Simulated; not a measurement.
# ZnGaC4N4: one candidate of a structure search, part 2 of 3

Aim: relax a trial structure of ZnGaC4N4 and see where it ends.

DFT PBE, scalar-relativistic, plane waves, PAW. Earlier steps stand in the parts before.

### Step 4. Coarse relaxation

Contents of input.yaml:

```yaml
crystal:
  lattice:
    - [7.17289119, 0.0, 0.0]
    - [0.0, 7.17289119, 0.0]
    - [0.0, 0.0, 4.36038519]
  atoms:
    - { symbol: Zn, position: [0.0, 0.0, 0.0] }
    - { symbol: Ga, position: [0.5, 0.5, 0.0] }
    - { symbol: C, position: [0.18897871, 0.81102129, 0.0] }
    - { symbol: C, position: [0.81102129, 0.18897871, 0.0] }
    - { symbol: C, position: [0.18897871, 0.18897871, 0.0] }
    - { symbol: C, position: [0.81102129, 0.81102129, 0.0] }
    - { symbol: "N", position: [0.30431782, 0.69568218, 0.0] }
    - { symbol: "N", position: [0.69568218, 0.30431782, 0.0] }
    - { symbol: "N", position: [0.30431782, 0.30431782, 0.0] }
    - { symbol: "N", position: [0.69568218, 0.69568218, 0.0] }
basis:
  ecutwfc: 420
kpoints:
  mp_grid: { grid: [4, 4, 4] }
hamiltonian:
  xc: pbe
scf:
  occupations: { method: gaussian, width: 0.1 }
  lower_state_search: "off"
output:
  forces: true
  stress: true
  eigenvalues: true
relax:
  adjacent_minimum: "off"
  f_tol: 0.04
  max_steps: 70
  cell: { stress_tol: 0.4 }
```

Launch:

```bash
$ dft run input.yaml --threads 1 --pin off --max-ram 2560MiB --backend cpu --events-out ev --progress --plain --runs-dir out
```

What it wrote:

```text
Warning: RAYON_NUM_THREADS=1 ignored (pool sized by the plan → 1); use --threads N
Engine: dft, aarch64-unknown-linux-gnu
Pseudopotentials: kind: paw
Pseudopotential: Zn, paw, valence charge 12, recommended cutoff 420 eV (normal), Zn.paw
Pseudopotential: Ga, paw, valence charge 13, recommended cutoff 420 eV (normal), Ga.paw
Pseudopotential: C, paw, valence charge 4, recommended cutoff 420 eV (normal), C.paw
Pseudopotential: N, paw, valence charge 5, recommended cutoff 420 eV (normal), N.paw
Functional definition: PBE
  parameter kappa = 0.804
  parameter beta = 0.06672455060314922
  exchange = pbe_x(kappa = kappa, mu = beta*pi^2/3)
  correlation = pbe_c(beta = beta)
Crystal: 10 atoms, lattice volume = 224.343 Å³
Basis set: ecut = 420 eV, 4379 PW (Γ), exchange–correlation on 96×96×60 points (8 copies of the dense FFT grid, shifted against one another)
Bands: 41, of which v1, the nominal top of the filled ones, is band 31 counted from 1 (30 counted from 0)
Symmetry: 16 space group operations
Space group: P4/mmm (ITA 123), of the structure as read, at distance tolerance 6.1e-5 Å
k-points: 18 of 64
Non-local potential: Zn, projectors of the file, l = 0: 2, l = 1: 2, l = 2: 3, l = 3: 1
Non-local potential: Ga, projectors of the file, l = 0: 2, l = 1: 2, l = 2: 3, l = 3: 1
Non-local potential: C, projectors of the file, l = 0: 2, l = 1: 2, l = 2: 1
Non-local potential: N, projectors of the file, l = 0: 2, l = 1: 2, l = 2: 1
PAW form: soft (Blöchl's): semilocal exchange-correlation on the pseudo side does not see the compensation charge
PAW one-centre angular grid: Zn, 590 points (default); XC on 64 Gauss nodes
PAW one-centre angular grid: Ga, 590 points (default); XC on 64 Gauss nodes
PAW one-centre angular grid: C, 110 points (default); XC on 64 Gauss nodes
PAW one-centre angular grid: N, 110 points (default); XC on 64 Gauss nodes
Initial density: superposition of atomic densities (neutral atoms: chi_scale 0, normalization atom), corrected by the library's trained network
Initial wavefunctions: pseudopotential atomic-orbital guess
Functional: x = pbe(κ = 0.804, μ = 0.2195149727645171), c = pbe(β = 0.06672455060314922)
SCF iter   1: F=—  HF=-9635.108000 eV  |F-HF|=—  |Δ(HF+E_count)|=         —  Δρ=1.21e-2  dr2=4.85e-1  ethr=1.77e-3  ⟨swp⟩=6.1  Hψ=3298  notcnv=0  defer=1
preconditioner: auto → LDOS  [metal: Δε(μ)=0.075 eV  Ē_g=12.897 eV  σ=0.100 eV  W_gap=0.37  n_scr=38 (ndim 8)  ℏωp=19.4 eV  f_vac=0.361  D(μ)=2.38/eV (n_scr^D=8)  β→1.0]
SCF iter   2: F=—  HF=-9635.246212 eV  |F-HF|=—  |Δ(HF+E_count)|=   1.38e-1  Δρ=2.11e-2  dr2=1.09e0  ethr=7.95e-4  ⟨swp⟩=3.1  Hψ=1571  notcnv=0  defer=54  recentre
SCF iter   3: F=—  HF=-9635.041596 eV  |F-HF|=—  |Δ(HF+E_count)|=   2.05e-1  Δρ=6.20e-3  dr2=7.75e-2  ethr=7.95e-4  ⟨swp⟩=3.0  Hψ=1460  notcnv=0  defer=56
SCF iter   4: F=—  HF=-9635.024734 eV  |F-HF|=—  |Δ(HF+E_count)|=   1.69e-2  Δρ=1.90e-3  dr2=1.16e-2  ethr=1.27e-4  ⟨swp⟩=2.1  Hψ=1344  notcnv=0  defer=55
SCF iter   5: F=—  HF=-9635.023731 eV  |F-HF|=—  |Δ(HF+E_count)|=   1.00e-3  Δρ=7.48e-4  dr2=3.98e-3  ethr=1.90e-5  ⟨swp⟩=2.1  Hψ=992  notcnv=0  defer=55
SCF iter   6: F=—  HF=-9635.023853 eV  |F-HF|=—  |Δ(HF+E_count)|=   1.22e-4  Δρ=2.34e-4  dr2=2.61e-4  ethr=6.53e-6  ⟨swp⟩=1.9  Hψ=820  notcnv=0  defer=55
SCF iter   7: F=—  HF=-9635.023894 eV  |F-HF|=—  |Δ(HF+E_count)|=   4.10e-5  Δρ=6.94e-5  dr2=1.08e-5  ethr=4.28e-7  ⟨swp⟩=2.4  Hψ=1142  notcnv=0  defer=55
SCF iter   8: F=—  HF=-9635.024046 eV  |F-HF|=—  |Δ(HF+E_count)|=   1.52e-4  Δρ=2.71e-5  dr2=3.80e-6  ethr=1.76e-8  ⟨swp⟩=2.0  Hψ=1165  notcnv=0  defer=55
SCF iter   9: F=—  HF=-9635.024046 eV  |F-HF|=—  |Δ(HF+E_count)|=   2.44e-7  Δρ=9.73e-6  dr2=8.01e-7  ethr=6.23e-9  ⟨swp⟩=2.0  Hψ=972  notcnv=0  defer=55
SCF iter  10: F=-9635.024046 eV  HF=-9635.024046 eV  |F-HF|=3.55e-9  |Δ(HF+E_count)|=   4.22e-8  Δρ=3.54e-6  dr2=5.54e-8  ethr=1.64e-10  ⟨swp⟩=9.3  Hψ=3500  notcnv=0
SCF 1 converged in 10 iterations: F = -9635.024046 eV  dr2 = 5.54e-8
relax step   1: F+E_penalty+E_count = -9635.02404615 eV  Δ(F+E_penalty+E_count) = +0.000e0 eV  max|allowed force component| = 1.496e0 eV/Å  Δτ_max = 0.0000 Å  P = +3.860 GPa  Ω = 224.343 Å³  (10 SCF iters, dr2 threshold 1.00e-7 eV, accepted)
Crystal: 10 atoms, lattice volume = 222.097 Å³
Basis set: ecut = 420 eV, 4263 PW (Γ), exchange–correlation on 96×96×60 points (8 copies of the dense FFT grid, shifted against one another)
Initial density: handed on by an earlier stage of this run
Initial wavefunctions: those handed on with the density
iter 1 solved again at ethr=5.28e-4 eV; its pass at ethr=3.10e-3 eV (dr2=3.22e-1 eV) is discarded
SCF iter   1: F=—  HF=-9635.818947 eV  |F-HF|=—  |Δ(HF+E_count)|=         —  Δρ=1.65e-2  dr2=3.68e-1  ethr=5.28e-4  ⟨swp⟩=1.9  Hψ=3695  notcnv=0
eigensolver tolerance schedule calibrated: the retry pair's looser diagonalisation under-reported the residual by θ = 0.12 (0.16/decade); ethr = c·dr2/N_el runs at the constant in force after the calibration composes with the one it found (an armed cap, an earlier calibration), c = 3.8e-2
preconditioner: auto → LDOS  [metal: Δε(μ)=0.037 eV  Ē_g=12.815 eV  σ=0.100 eV  W_gap=0.20  n_scr=38 (ndim 8)  ℏωp=19.5 eV  f_vac=0.338  D(μ)=2.25/eV (n_scr^D=8)  β→1.0]
SCF iter   2: F=—  HF=-9635.865745 eV  |F-HF|=—  |Δ(HF+E_count)|=   4.68e-2  Δρ=1.49e-2  dr2=5.54e-1  ethr=2.31e-4  ⟨swp⟩=3.2  Hψ=1625  notcnv=0
SCF iter   3: F=—  HF=-9635.761551 eV  |F-HF|=—  |Δ(HF+E_count)|=   1.04e-1  Δρ=2.55e-3  dr2=1.31e-2  ethr=2.31e-4  ⟨swp⟩=2.9  Hψ=1582  notcnv=0  defer=57
SCF iter   4: F=—  HF=-9635.760099 eV  |F-HF|=—  |Δ(HF+E_count)|=   1.45e-3  Δρ=1.12e-3  dr2=2.59e-3  ethr=8.23e-6  ⟨swp⟩=2.2  Hψ=1235  notcnv=0  defer=57
SCF iter   5: F=—  HF=-9635.759361 eV  |F-HF|=—  |Δ(HF+E_count)|=   7.38e-4  Δρ=2.11e-4  dr2=1.79e-4  ethr=1.62e-6  ⟨swp⟩=2.4  Hψ=1142  notcnv=0  defer=57
SCF iter   6: F=—  HF=-9635.759120 eV  |F-HF|=—  |Δ(HF+E_count)|=   2.41e-4  Δρ=8.93e-5  dr2=3.78e-5  ethr=1.12e-7  ⟨swp⟩=2.0  Hψ=1361  notcnv=0  defer=56
SCF iter   7: F=—  HF=-9635.759117 eV  |F-HF|=—  |Δ(HF+E_count)|=   2.73e-6  Δρ=3.48e-5  dr2=8.99e-6  ethr=2.37e-8  ⟨swp⟩=2.1  Hψ=1170  notcnv=0  defer=56
SCF iter   8: F=—  HF=-9635.759117 eV  |F-HF|=—  |Δ(HF+E_count)|=   5.55e-7  Δρ=2.32e-5  dr2=1.09e-6  ethr=5.64e-9  ⟨swp⟩=2.0  Hψ=1202  notcnv=0  defer=56
SCF iter   9: F=-9635.759116 eV  HF=-9635.759116 eV  |F-HF|=2.41e-8  |Δ(HF+E_count)|=   6.61e-7  Δρ=5.40e-6  dr2=8.17e-8  ethr=6.27e-10  ⟨swp⟩=11.1  Hψ=3800  notcnv=0
SCF 2 converged in 9 iterations: F = -9635.759116 eV  dr2 = 8.17e-8
relax step   2: F+E_penalty+E_count = -9635.75911620 eV  Δ(F+E_penalty+E_count) = -7.351e-1 eV  max|allowed force component| = 8.676e-1 eV/Å  Δτ_max = 0.0633 Å  P = +1.408 GPa  Ω = 222.097 Å³  energy of the carried Pulay correction = +4.048e-3 eV  (9 SCF iters, dr2 threshold 1.00e-6 eV, accepted)
Crystal: 10 atoms, lattice volume = 215.345 Å³
Basis set: ecut = 420 eV, 4221 PW (Γ), exchange–correlation on 96×96×60 points (8 copies of the dense FFT grid, shifted against one another)
iter 1 solved again at ethr=3.48e-4 eV; its pass at ethr=3.10e-3 eV (dr2=2.13e-1 eV) is discarded
SCF iter   1: F=—  HF=-9636.080984 eV  |F-HF|=—  |Δ(HF+E_count)|=         —  Δρ=1.36e-2  dr2=2.19e-1  ethr=3.48e-4  ⟨swp⟩=1.7  Hψ=4419  notcnv=0
preconditioner: auto → LDOS  [metal: Δε(μ)=0.055 eV  Ē_g=12.803 eV  σ=0.100 eV  W_gap=0.30  n_scr=38 (ndim 8)  ℏωp=19.8 eV  f_vac=0.304  D(μ)=2.39/eV (n_scr^D=8)  β→1.0]
SCF iter   2: F=—  HF=-9636.099310 eV  |F-HF|=—  |Δ(HF+E_count)|=   1.83e-2  Δρ=1.14e-2  dr2=2.86e-1  ethr=3.48e-4  ⟨swp⟩=3.1  Hψ=1635  notcnv=0  defer=2
SCF iter   3: F=—  HF=-9636.041994 eV  |F-HF|=—  |Δ(HF+E_count)|=   5.73e-2  Δρ=2.32e-3  dr2=8.66e-3  ethr=3.48e-4  ⟨swp⟩=3.0  Hψ=1626  notcnv=0  defer=60
SCF iter   4: F=—  HF=-9636.040647 eV  |F-HF|=—  |Δ(HF+E_count)|=   1.35e-3  Δρ=1.03e-3  dr2=1.81e-3  ethr=1.42e-5  ⟨swp⟩=3.0  Hψ=1109  notcnv=0  defer=60
SCF iter   5: F=—  HF=-9636.039984 eV  |F-HF|=—  |Δ(HF+E_count)|=   6.63e-4  Δρ=1.84e-4  dr2=9.29e-5  ethr=2.97e-6  ⟨swp⟩=3.0  Hψ=1250  notcnv=0  defer=60
SCF iter   6: F=—  HF=-9636.039730 eV  |F-HF|=—  |Δ(HF+E_count)|=   2.54e-4  Δρ=8.81e-5  dr2=3.13e-5  ethr=1.52e-7  ⟨swp⟩=2.2  Hψ=1191  notcnv=0  defer=60
SCF iter   7: F=—  HF=-9636.039739 eV  |F-HF|=—  |Δ(HF+E_count)|=   9.75e-6  Δρ=4.66e-5  dr2=8.58e-6  ethr=5.14e-8  ⟨swp⟩=2.0  Hψ=1109  notcnv=0  defer=60
SCF iter   8: F=—  HF=-9636.039739 eV  |F-HF|=—  |Δ(HF+E_count)|=   7.86e-7  Δρ=2.15e-5  dr2=3.38e-6  ethr=1.41e-8  ⟨swp⟩=2.2  Hψ=1202  notcnv=0  defer=60
SCF iter   9: F=-9636.039738 eV  HF=-9636.039738 eV  |F-HF|=2.04e-7  |Δ(HF+E_count)|=   2.96e-7  Δρ=7.67e-6  dr2=3.71e-7  ethr=1.64e-9  ⟨swp⟩=10.7  Hψ=4529  notcnv=0
SCF 3 converged in 9 iterations: F = -9636.039738 eV  dr2 = 3.71e-7
relax step   3: F+E_penalty+E_count = -9636.03973812 eV  Δ(F+E_penalty+E_count) = -2.806e-1 eV  max|allowed force component| = 1.736e-1 eV/Å  Δτ_max = 0.0529 Å  P = +0.456 GPa  Ω = 215.345 Å³  energy of the carried Pulay correction = +1.646e-2 eV  (9 SCF iters, dr2 threshold 1.00e-6 eV, accepted)
[... 14 lines left out ...]
relax step   4: F+E_penalty+E_count = -9636.12621499 eV  Δ(F+E_penalty+E_count) = -8.648e-2 eV  max|allowed force component| = 7.769e-2 eV/Å  Δτ_max = 0.0181 Å  P = -0.170 GPa  Ω = 206.597 Å³  energy of the carried Pulay correction = +3.313e-2 eV  (8 SCF iters, dr2 threshold 1.00e-6 eV, accepted)
[... 13 lines left out ...]
relax step   5: F+E_penalty+E_count = -9636.17870688 eV  Δ(F+E_penalty+E_count) = -5.249e-2 eV  max|allowed force component| = 8.463e-2 eV/Å  Δτ_max = 0.0048 Å  P = -0.402 GPa  Ω = 196.246 Å³  energy of the carried Pulay correction = +5.375e-2 eV  (8 SCF iters, dr2 threshold 1.00e-6 eV, accepted)
[... 12 lines left out ...]
relax step   6: F+E_penalty+E_count = -9636.18967577 eV  Δ(F+E_penalty+E_count) = -1.097e-2 eV  max|allowed force component| = 1.515e-1 eV/Å  Δτ_max = 0.0047 Å  P = -0.022 GPa  Ω = 193.660 Å³  energy of the carried Pulay correction = +5.906e-2 eV  (7 SCF iters, dr2 threshold 6.20e-7 eV, accepted)
[... 12 lines left out ...]
relax step   7: F+E_penalty+E_count = -9636.19520004 eV  Δ(F+E_penalty+E_count) = -5.524e-3 eV  max|allowed force component| = 3.004e-2 eV/Å  Δτ_max = 0.0071 Å  P = -0.024 GPa  Ω = 192.104 Å³  energy of the carried Pulay correction = +6.229e-2 eV  (7 SCF iters, dr2 threshold 1.00e-6 eV, accepted)
Basis set: ecut = 420 eV, 3747 PW (Γ), exchange–correlation on 100×100×48 points (8 copies of the dense FFT grid, shifted against one another)
Initial wavefunctions: pseudopotential atomic-orbital guess (no wavefunctions were taken with the density)
iter 1 solved again at ethr=4.02e-7 eV; its pass at ethr=3.10e-3 eV (dr2=2.45e-4 eV) is discarded
SCF iter   1: F=—  HF=-9636.185911 eV  |F-HF|=—  |Δ(HF+E_count)|=         —  Δρ=4.62e-4  dr2=3.45e-5  ethr=4.02e-7  ⟨swp⟩=3.0  Hψ=5168  notcnv=0
preconditioner: auto → LDOS  [insulator: Δε(μ)=0.101 eV  Ē_g=12.764 eV  σ=0.100 eV  W_gap=0.52  n_scr=38 (ndim 8)  ℏωp=20.9 eV  f_vac=0.243  D(μ)=2.07/eV (n_scr^D=8)  ε∞_Penn≈3.7  β→1.0]
SCF iter   2: F=—  HF=-9636.188885 eV  |F-HF|=—  |Δ(HF+E_count)|=   2.97e-3  Δρ=1.55e-4  dr2=2.87e-5  ethr=5.66e-8  ⟨swp⟩=2.1  Hψ=1396  notcnv=0
SCF iter   3: F=—  HF=-9636.188873 eV  |F-HF|=—  |Δ(HF+E_count)|=   1.20e-5  Δρ=1.53e-4  dr2=2.70e-5  ethr=4.70e-8  ⟨swp⟩=2.0  Hψ=1217  notcnv=0
SCF iter   4: F=—  HF=-9636.188869 eV  |F-HF|=—  |Δ(HF+E_count)|=   3.89e-6  Δρ=5.81e-5  dr2=3.92e-6  ethr=4.43e-8  ⟨swp⟩=2.0  Hψ=1060  notcnv=0
SCF iter   5: F=—  HF=-9636.188866 eV  |F-HF|=—  |Δ(HF+E_count)|=   3.72e-6  Δρ=1.44e-5  dr2=2.26e-7  ethr=6.43e-9  ⟨swp⟩=2.0  Hψ=1208  notcnv=0
SCF iter   6: F=-9636.188866 eV  HF=-9636.188866 eV  |F-HF|=1.40e-9  |Δ(HF+E_count)|=   1.54e-8  Δρ=1.95e-6  dr2=4.61e-9  ethr=1.05e-11  ⟨swp⟩=4.3  Hψ=3515  notcnv=0
SCF 8 converged in 6 iterations: F = -9636.188866 eV  dr2 = 4.61e-9
relax step   8: F+E_penalty+E_count = -9636.18886573 eV  Δ(F+E_penalty+E_count) = +6.334e-3 eV  max|allowed force component| = 3.004e-2 eV/Å  Δτ_max = 0.0000 Å  P = -0.094 GPa  Ω = 192.104 Å³  stress off target by 2.98e-1 GPa  SCF on the basis re-selected at this cell (its energy is not comparable with the rows above)  (6 SCF iters)
basis re-selected at this cell: Δ(F+E_penalty+E_count) = +6.334e-3 eV, ΔP = -0.071 GPa vs the last step (what re-selecting the basis moved, of the pressure what is left beyond the Pulay correction that the steps carried, after the strain that the cell walked since its last selection, with what the two solves' SCF thresholds leave and, on support functions, any second-order correction that the steps lacked; it is no measure of the basis error at this ecutwfc). The dense FFT grid was sized anew with the basis: this SCF ran on 50×50×24 points, the steps before it on 48×48×30, so part of this shift can come from that change (see relax.cell in the input reference). This SCF's stress stands 2.98e-1 GPa from its target on what of the cell is left free (relax.cell.stress_tol is 4.00e-1 GPa) and its largest allowed force component is 3.00e-2 eV/Å (relax.f_tol is 4.00e-2 eV/Å): within both
SCF converged after 6 iterations
Free energy (F): -9636.188866 eV
Harris-Foulkes:  -9636.188866 eV  (|F-HF|=1.40e-9)
Internal energy: -9636.178532 eV  (E = F + TS)
E sigma→0 (E₀):  -9636.183699 eV
Entropy (-TS):   -0.010333 eV (-1.033 meV/atom)
Fermi energy:    2.347379 eV
--- Per-component energies (eV) ---
  E_band       = -436.154897
  E_kinetic    = 1097.871262
  E_local      = -7532.520710  (includes V_loc(G=0)·N_el)
  E_nonlocal   = 1349.250114
  E_hartree    = 3102.598548
  E_xc         = -620.666632
  E_vxc        = -628.731140  (∫ρ·V_xc dr)
  E_paw        = -4732.391084  (= ΣΔE_a)
  E_vpaw       = -927.218893  (= ΣTr[D̂ρ^β])
  E_aug_tail   = 0.000027  (compensation charges beyond the density's cutoff)
  E_ewald      = -2300.320058
  E_smearing   = -0.010333  (= −TS)
  E_closure    = -0.000000  (closes the sum)
  Σ components = -9636.188866   (vs F -9636.188866, Δ=0.00e0)
--- Forces (eV/Å), atoms counted from 1 ---
  atom   1  Zn     0.00000000     0.00000000     0.00000000
  atom   2  Ga     0.00000000     0.00000000     0.00000000
  atom   3  C      0.03004161    -0.03004161     0.00000000
  atom   4  C     -0.03004161     0.03004161     0.00000000
  atom   5  C      0.03004161     0.03004161     0.00000000
  atom   6  C     -0.03004161    -0.03004161     0.00000000
  atom   7  N     -0.02981179     0.02981179     0.00000000
  atom   8  N      0.02981179    -0.02981179     0.00000000
  atom   9  N     -0.02981179    -0.02981179     0.00000000
  atom  10  N      0.02981179     0.02981179     0.00000000
  max |Σ_I F_I| component: 1.39e-17 eV/Å
--- Stress (GPa, compression-positive) ---
        0.007683       0.000000       0.000000
        0.000000       0.007683       0.000000
        0.000000       0.000000      -0.298200
  P = ⅓ Tr σ = -0.0943 GPa (-0.943 kbar)
--- Band table (eV; the first three rows and the last of 18) ---
  k-point 0: bands = ["-16.8727", "-16.5925", "-16.5925", "-16.5701", "-13.9723", "-13.8785", "-13.7900", "-13.7900", "-13.6524", "-9.0425", "-6.8394", "-6.8394", "-6.1633", "-5.8374", "-4.8606", "-4.8606", "-4.8509", "-4.7206", "-3.8540", "-3.2980", "-3.2980", "-3.2775", "-2.4942", "-2.4423", "-2.4423", "-2.0735", "-2.0735", "-1.9526", "-1.8565", "0.1831", "3.2595", "4.0102", "4.4532", "5.5479", "5.6888", "5.6888", "6.3581", "6.3581", "6.9168", "6.9313", "7.6718"]
  k-point 1: bands = ["-16.8212", "-16.5469", "-16.5469", "-16.5311", "-13.9481", "-13.8750", "-13.8003", "-13.8003", "-13.6511", "-8.8405", "-6.7432", "-6.7432", "-6.0458", "-5.8046", "-4.9140", "-4.9140", "-4.8337", "-4.4554", "-3.8157", "-3.1784", "-3.1722", "-3.1722", "-3.1293", "-2.5261", "-2.5261", "-2.4031", "-2.3480", "-2.3480", "-1.8113", "0.3302", "2.0436", "4.2020", "4.3250", "5.3752", "5.3752", "5.3922", "5.8273", "5.8273", "6.3548", "6.7673", "7.7149"]
  k-point 2: bands = ["-16.7687", "-16.5002", "-16.5002", "-16.4914", "-13.9237", "-13.8713", "-13.8106", "-13.8106", "-13.6498", "-8.6133", "-6.6427", "-6.6427", "-5.9227", "-5.7708", "-4.9664", "-4.9664", "-4.8172", "-4.0162", "-3.8269", "-3.7741", "-3.0723", "-3.0151", "-3.0151", "-2.9224", "-2.9224", "-2.7982", "-2.2949", "-2.2949", "-1.7643", "0.4505", "0.9075", "3.8551", "4.4210", "4.5952", "4.5952", "5.3021", "5.8527", "5.9775", "5.9775", "7.7218", "7.7603"]
  k-point 17: bands = ["-16.7355", "-16.5258", "-16.5016", "-16.5016", "-13.9197", "-13.8795", "-13.8106", "-13.8106", "-13.6498", "-8.4769", "-6.6022", "-6.6022", "-6.4066", "-5.5518", "-4.9670", "-4.9670", "-4.7933", "-4.4172", "-3.6302", "-3.3385", "-3.3385", "-3.1079", "-3.0255", "-3.0255", "-2.9400", "-2.8051", "-2.1404", "-1.8996", "-1.8996", "-0.0255", "1.8880", "2.3841", "4.6417", "4.6417", "5.6513", "5.7233", "5.8456", "5.8456", "6.3208", "7.0707", "7.8454"]
--- Relaxed structure (7 steps of the walk, 7 accepted, 1 SCFs on fresh bases) ---
  F+E_penalty+E_count = -9636.18886573 eV   max|allowed force component| = 3.004e-2 eV/Å   (the final SCF, on the basis selected at the relaxed cell)
  cell:  # Å, volume = 192.1041 Å³
    - [7.393424756070702, -2.0461593729281183e-33, 0.0]
    - [-1.1367552071822879e-33, 7.393424756070702, 0.0]
    - [0.0, 0.0, 3.5143519442331272]
  atoms:
    - { symbol: Zn, position: [7.550079470207464e-19, 3.68812690836961e-19, 0.0] }
    - { symbol: Ga, position: [0.5, 0.5, 0.0] }
    - { symbol: C, position: [0.2015315166779373, 0.7984684833220628, 0.0] }
    - { symbol: C, position: [0.7984684833220628, 0.2015315166779373, 0.0] }
    - { symbol: C, position: [0.2015315166779373, 0.2015315166779373, 0.0] }
    - { symbol: C, position: [0.7984684833220628, 0.7984684833220628, 0.0] }
    - { symbol: N, position: [0.31350194517812585, 0.6864980548218744, 0.0] }
    - { symbol: N, position: [0.6864980548218744, 0.31350194517812585, 0.0] }
    - { symbol: N, position: [0.31350194517812585, 0.31350194517812585, 0.0] }
    - { symbol: N, position: [0.6864980548218744, 0.6864980548218744, 0.0] }
```

Wall time 91 s (1 thread of Arm Neoverse V2, shared host); peak memory 0.52 GiB.

Step by step:

```
step  energy from step 1 (eV/cell)  largest force component (eV/Å)  pressure (GPa)  volume (Å³)
   1                        0.0000                          1.4963            3.86       224.34
   2                       -0.7351                          0.8676            1.41       222.10
   3                       -1.0157                          0.1736            0.46       215.35
   4                       -1.1022                          0.0777           -0.17       206.60
   5                       -1.1547                          0.0846           -0.40       196.25
   6                       -1.1656                          0.1515           -0.02       193.66
   7                       -1.1712                          0.0300           -0.02       192.10
   8                       -1.1648                          0.0300           -0.09       192.10
```

Step 1 is the start. Step 8 repeats the geometry before it on a plane-wave basis chosen anew for that cell, so its energy need not be comparable with the rows above.

|  | before | after | change |
| --- | --- | --- | --- |
| a (Å) | 7.173 | 7.393 | +3.1 % |
| b (Å) | 7.173 | 7.393 | +3.1 % |
| c (Å) | 4.360 | 3.514 | -19.4 % |
| volume (Å³/atom) | 22.43 | 19.21 | -14.4 % |
| shortest distance (Å) | 1.170 | 1.171 | +0.1 % |
| space group (0.01 Å) | P4/mmm | P4/mmm | same |

The run keeps the 16 symmetry operations of the start, so it could not have lowered the symmetry.

### Step 5. Another rough relaxation

The end of the coarse run is made exact in the group found at a tolerance of 0.06 Å and reduced to its primitive cell.

Contents of input.yaml:

```yaml
crystal:
  lattice:
    - [7.3934247561, 0.0, 0.0]
    - [0.0, 7.3934247561, 0.0]
    - [0.0, 0.0, 3.5143519442]
  atoms:
    - { symbol: Zn, position: [0.0, 0.0, 0.0] }
    - { symbol: Ga, position: [0.5, 0.5, 0.0] }
    - { symbol: C, position: [0.2015315167, 0.7984684833, 0.0] }
    - { symbol: C, position: [0.7984684833, 0.2015315167, 0.0] }
    - { symbol: C, position: [0.2015315167, 0.2015315167, 0.0] }
    - { symbol: C, position: [0.7984684833, 0.7984684833, 0.0] }
    - { symbol: "N", position: [0.3135019452, 0.6864980548, 0.0] }
    - { symbol: "N", position: [0.6864980548, 0.3135019452, 0.0] }
    - { symbol: "N", position: [0.3135019452, 0.3135019452, 0.0] }
    - { symbol: "N", position: [0.6864980548, 0.6864980548, 0.0] }
basis:
  ecutwfc: 420
kpoints:
  mp_grid: { grid: [4, 4, 6] }
hamiltonian:
  xc: pbe
scf:
  occupations: { method: gaussian, width: 0.1 }
  lower_state_search: "off"
output:
  forces: true
  stress: true
  eigenvalues: true
relax:
  adjacent_minimum: "off"
  f_tol: 0.04
  max_steps: 70
  cell: { stress_tol: 0.4 }
```

Launch:

```bash
$ dft run input.yaml --threads 1 --pin off --max-ram 2560MiB --backend cpu --events-out ev --progress --plain --runs-dir out
```

What it wrote (excerpt; [...] marks lines left out):

```text
[...]
relax step   3: F+E_penalty+E_count = -9636.25049231 eV  Δ(F+E_penalty+E_count) = +5.775e-3 eV  max|allowed force component| = 2.057e-2 eV/Å  Δτ_max = 0.0000 Å  P = -0.062 GPa  Ω = 188.966 Å³  stress off target by 1.66e-1 GPa  SCF on the basis re-selected at this cell (its energy is not [...]
SCF converged after 6 iterations
Free energy (F): -9636.250492 eV
[...]
E sigma→0 (E₀):  -9636.246006 eV
[...]
    - { symbol: C, position: [0.7983187974055738, 0.20168120259442646, 0.0] }
    - { symbol: C, position: [0.20168120259442646, 0.20168120259442646, 0.0] }
    - { symbol: C, position: [0.7983187974055738, 0.7983187974055738, 0.0] }
    - { symbol: N, position: [0.3135512909091149, 0.6864487090908853, 0.0] }
    - { symbol: N, position: [0.6864487090908853, 0.3135512909091149, 0.0] }
    - { symbol: N, position: [0.3135512909091149, 0.3135512909091149, 0.0] }
    - { symbol: N, position: [0.6864487090908853, 0.6864487090908853, 0.0] }
```

It took 38 s on 1 thread of Arm Neoverse V2, shared host; peak memory 0.51 GiB.

(Part 2 of 3 ends here.)
